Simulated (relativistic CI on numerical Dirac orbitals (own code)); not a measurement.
# Rn⁷²⁺: one ion under different settings

How much do the settings matter for Rn⁷²⁺? One ion, several inputs.

Program: relativistic CI on numerical Dirac orbitals (own code) version 3. Level of theory: Dirac-Coulomb-Breit CI, KLI orbitals optimised for each configuration, model QED (radiative potential, 1s self-energy scaled to tabulated hydrogen-like ionisation energies), numerical settings as typed. These are calculated values, not measurements, unless marked.

**1. What is computed**

```
ion            : Rn⁷²⁺ (Rn LXXIII)
nuclear charge : 86
electrons      : 14
isotope        : A = 222
```

**2. Usual settings**

The run's settings:

```ini
atom Rn  Z=86  charge=72  electrons=14
nucleus A=222  rms_radius_fm=5.6915
hamiltonian dirac-coulomb  breit=on  qed=on  c_scale=1
orbitals kli  potential=per-configuration
slater_scale 1
correlation none
mixing on
grid step=0.0125 r_max=2
scf mixing=0.4 start=green max_iterations=150 tolerance=2e-08 node_fill=0.05
configurations
  [Ne] 3s2 3p2
  [Ne] 3s2 3p 3d
end
```

Command:

```bash
python run_levels.py task.json out
```

One command runs all members of the session, one after another, from task.json.

From the run's result record (rounded, not every field):

```text
{
  "status": "converged",
  "levels [i, E_cm, J2, conf, term, w_term, w_jj]": [
    [0, 0, 0, "3p2", "3P", 0.6805, 0.9998],
    [1, 5907197.3, 2, "3p2", "3P", 1, 1],
    [2, 5999696.9, 4, "3p2", "1D", 0.6552, 0.9999],
    [3, 8038855.1, 4, "3p 3d", "3F*", 0.7501, 1],
    [4, 8379699.7, 2, "3p 3d", "3D*", 0.5158, 0.9996],
    [5, 9537928.6, 4, "3p 3d", "3P*", 0.4759, 0.9998],
    [6, 9577762.2, 6, "3p 3d", "3F*", 0.4888, 0.9975],
    [7, 11999775, 4, "3p2", "3P", 0.6552, 0.9999],
    [8, 12212766, 0, "3p2", "1S", 0.6805, 0.9998],
    [9, 14212164, 4, "3p 3d", "3D*", 0.5213, 0.9969],
    [10, 14307437, 0, "3p 3d", "3P*", 1, 1],
    [11, 14310547, 6, "3p 3d", "3F*", 0.503, 0.9886],
    [12, 14311455, 2, "3p 3d", "3P*", 0.5702, 0.9983],
    [13, 15406183, 8, "3p 3d", "3F*", 1, 1],
    "... 3 more rows left out ..."
  ],
  "total_energy [Ha]": -16959.842816,
  "n_levels_all": 17,
  "overlap": 2.51292e-12,
  "scf_iterations": [8, 8],
  "orbital_energies [Ha]": {"1s": -3858.5, "2s": -892.294, "2p1/2": -870.891, "2p3/2": -767.347, "3s": -362.164, "3p1/2": -354.297, "3p3/2": -326.317},
  "configurations [conf, odd, states, E_av_Ha, breit_Ha, qed_Ha]": [
    ["3p2", 0, 15, -16966.74421, 23.26, 20.07],
    ["3p 3d", 1, 60, -16943.46295, 22.99, 20.02]
  ],
  "scf_steps of the first configuration [iteration, E_Ha, residual, outer_eigenvalue_Ha]": [
    [1, -16928.82158, 5.24, -392.5],
    [2, -16953.43874, 3.12, -364.5],
    [3, -16966.74238, 0.0576, -326.5],
    [4, -16966.74284, 0.0132, -326.4],
    [5, -16966.74422, 0.000187, -326.3],
    [6, -16966.74421, 2.4e-05, -326.3],
    [7, -16966.74421, 6.59e-07, -326.3],
    [8, -16966.74421, 1.12e-08, -326.3]
  ]
}
```

Run time: 0.042 s. Hardware: 1 thread of Intel Xeon 6975P-C, shared host.

**3. End of the grid 1.0**

Changes to the settings of step 2:

```diff
@@ -7,3 +7,3 @@
 mixing on
-grid step=0.0125 r_max=2
+grid step=0.0125 r_max=1
 scf mixing=0.4 start=green max_iterations=150 tolerance=2e-08 node_fill=0.05
```

Result record:

```text
{
  "status": "converged",
  "levels [i, E_cm, J2, conf, term, w_term]": [
    [0, 0, 0, "3p2", "3P", 0.6805],
    [1, 5907197.3, 2, "3p2", "3P", 1],
    [2, 5999696.9, 4, "3p2", "1D", 0.6552],
    [3, 8038855.1, 4, "3p 3d", "3F*", 0.7501],
    [4, 8379699.7, 2, "3p 3d", "3D*", 0.5158],
    [5, 9537928.6, 4, "3p 3d", "3P*", 0.4759],
    [6, 9577762.2, 6, "3p 3d", "3F*", 0.4888],
    [7, 11999775, 4, "3p2", "3P", 0.6552],
    "... 9 more rows left out ..."
  ],
  "total_energy [Ha]": -16959.842816,
  "n_levels_all": 17,
  "overlap": 2.51369e-12,
  "scf_iterations": [8, 8],
  "orbital_energies [Ha]": {"1s": -3858.5, "2s": -892.294, "2p1/2": -870.891, "2p3/2": -767.347, "3s": -362.164, "3p1/2": -354.297, "3p3/2": -326.317},
  "configurations [conf, odd, states, E_av_Ha, breit_Ha, qed_Ha]": [
    ["3p2", 0, 15, -16966.74421, 23.26, 20.07],
    ["3p 3d", 1, 60, -16943.46295, 22.99, 20.02]
  ],
  "scf_steps of the first configuration [iteration, E_Ha, residual, outer_eigenvalue_Ha]": [
    [1, -16928.82158, 5.24, -392.5],
    [2, -16953.43874, 3.12, -364.5],
    [3, -16966.74238, 0.0576, -326.5],
    [4, -16966.74284, 0.0132, -326.4],
    [5, -16966.74422, 0.000188, -326.3],
    [6, -16966.74421, 2.38e-05, -326.3],
    [7, -16966.74421, 6.66e-07, -326.3],
    [8, -16966.74421, 1.19e-08, -326.3]
  ]
}
```

Run time: 0.061 s. Hardware: 1 thread of Intel Xeon 6975P-C, shared host.

**4. Iteration limit 30**

Changes to the settings of step 3:

```diff
@@ -7,4 +7,4 @@
 mixing on
-grid step=0.0125 r_max=1
-scf mixing=0.4 start=green max_iterations=150 tolerance=2e-08 node_fill=0.05
+grid step=0.0125 r_max=2
+scf mixing=0.4 start=green max_iterations=30 tolerance=2e-08 node_fill=0.05
 configurations
```

Result record:

```text
{
  "status": "converged",
  "levels [i, E_cm, J2, conf, term, w_term]": [
    [0, 0, 0, "3p2", "3P", 0.6805],
    [1, 5907197.3, 2, "3p2", "3P", 1],
    [2, 5999696.9, 4, "3p2", "1D", 0.6552],
    [3, 8038855.1, 4, "3p 3d", "3F*", 0.7501],
    [4, 8379699.7, 2, "3p 3d", "3D*", 0.5158],
    [5, 9537928.6, 4, "3p 3d", "3P*", 0.4759],
    [6, 9577762.2, 6, "3p 3d", "3F*", 0.4888],
    [7, 11999775, 4, "3p2", "3P", 0.6552],
    "... 9 more rows left out ..."
  ],
  "total_energy [Ha]": -16959.842816,
  "n_levels_all": 17,
  "overlap": 2.51292e-12,
  "scf_iterations": [8, 8],
  "orbital_energies [Ha]": {"1s": -3858.5, "2s": -892.294, "2p1/2": -870.891, "2p3/2": -767.347, "3s": -362.164, "3p1/2": -354.297, "3p3/2": -326.317},
  "configurations [conf, odd, states, E_av_Ha, breit_Ha, qed_Ha]": [
    ["3p2", 0, 15, -16966.74421, 23.26, 20.07],
    ["3p 3d", 1, 60, -16943.46295, 22.99, 20.02]
  ],
  "scf_steps of the first configuration [iteration, E_Ha, residual, outer_eigenvalue_Ha]": [
    [1, -16928.82158, 5.24, -392.5],
    [2, -16953.43874, 3.12, -364.5],
    [3, -16966.74238, 0.0576, -326.5],
    [4, -16966.74284, 0.0132, -326.4],
    [5, -16966.74422, 0.000187, -326.3],
    [6, -16966.74421, 2.4e-05, -326.3],
    [7, -16966.74421, 6.59e-07, -326.3],
    [8, -16966.74421, 1.12e-08, -326.3]
  ]
}
```

Wall time 0.054 s (1 thread of Intel Xeon 6975P-C, shared host).

**5. Tolerance 1e-10**

Changes to the settings of step 4:

```diff
@@ -8,3 +8,3 @@
 grid step=0.0125 r_max=2
-scf mixing=0.4 start=green max_iterations=30 tolerance=2e-08 node_fill=0.05
+scf mixing=0.4 start=green max_iterations=150 tolerance=1e-10 node_fill=0.05
 configurations
```

Result record:

```text
{
  "status": "converged",
  "levels [i, E_cm, J2, conf, term, w_term]": [
    [0, 0, 0, "3p2", "3P", 0.6805],
    [1, 5907197.3, 2, "3p2", "3P", 1],
    [2, 5999696.9, 4, "3p2", "1D", 0.6552],
    [3, 8038855.1, 4, "3p 3d", "3F*", 0.7501],
    [4, 8379699.7, 2, "3p 3d", "3D*", 0.5158],
    [5, 9537928.6, 4, "3p 3d", "3P*", 0.4759],
    [6, 9577762.2, 6, "3p 3d", "3F*", 0.4888],
    [7, 11999775, 4, "3p2", "3P", 0.6552],
    "... 9 more rows left out ..."
  ],
  "total_energy [Ha]": -16959.842816,
  "n_levels_all": 17,
  "overlap": 2.51452e-12,
  "scf_iterations": [10, 10],
  "orbital_energies [Ha]": {"1s": -3858.5, "2s": -892.294, "2p1/2": -870.891, "2p3/2": -767.347, "3s": -362.164, "3p1/2": -354.297, "3p3/2": -326.317},
  "configurations [conf, odd, states, E_av_Ha, breit_Ha, qed_Ha]": [
    ["3p2", 0, 15, -16966.74421, 23.26, 20.07],
    ["3p 3d", 1, 60, -16943.46295, 22.99, 20.02]
  ],
  "scf_steps of the first configuration [iteration, E_Ha, residual, outer_eigenvalue_Ha]": [
    [1, -16928.82158, 5.24, -392.5],
    [2, -16953.43874, 3.12, -364.5],
    [3, -16966.74238, 0.0576, -326.5],
    [4, -16966.74284, 0.0132, -326.4],
    [5, -16966.74422, 0.000187, -326.3],
    [6, -16966.74421, 2.4e-05, -326.3],
    [7, -16966.74421, 6.59e-07, -326.3],
    [8, -16966.74421, 1.12e-08, -326.3],
    [9, -16966.74421, 9.51e-10, -326.3],
    [10, -16966.74421, 3.94e-12, -326.3]
  ]
}
```

Wall time 0.046 s (1 thread of Intel Xeon 6975P-C, shared host).

**6. The runs side by side**

| setting | total energy less usual (Ha) | largest shift of a level among the lowest eight of both runs, same label and place (cm⁻¹) | SCF iterations | time | lowest level | kind of change |
| --- | --- | --- | --- | --- | --- | --- |
| usual | 0 | 0 | 16 | 0.042 s | 3p2 [3p1/2^2] J=0 | - |
| end of the grid 1.0 | 0 | 0 | 16 | 0.061 s | 3p2 [3p1/2^2] J=0 | numerical |
| iteration limit 30 | 0 | 0 | 16 | 0.054 s | 3p2 [3p1/2^2] J=0 | numerical |
| tolerance 1e-10 | 0 | 0 | 20 | 0.046 s | 3p2 [3p1/2^2] J=0 | numerical |

**7. What came out**

| quantity | value |
| --- | --- |
| lowest level, usual settings | 3p2 [3p1/2^2] J=0 |
| total energy | -16959.8428 Ha |
| first excitation | 732.40 eV |

No visible change in the result comes from «end of the grid 1.0» or «iteration limit 30» or «tolerance 1e-10». Only the listed configurations are in the model.
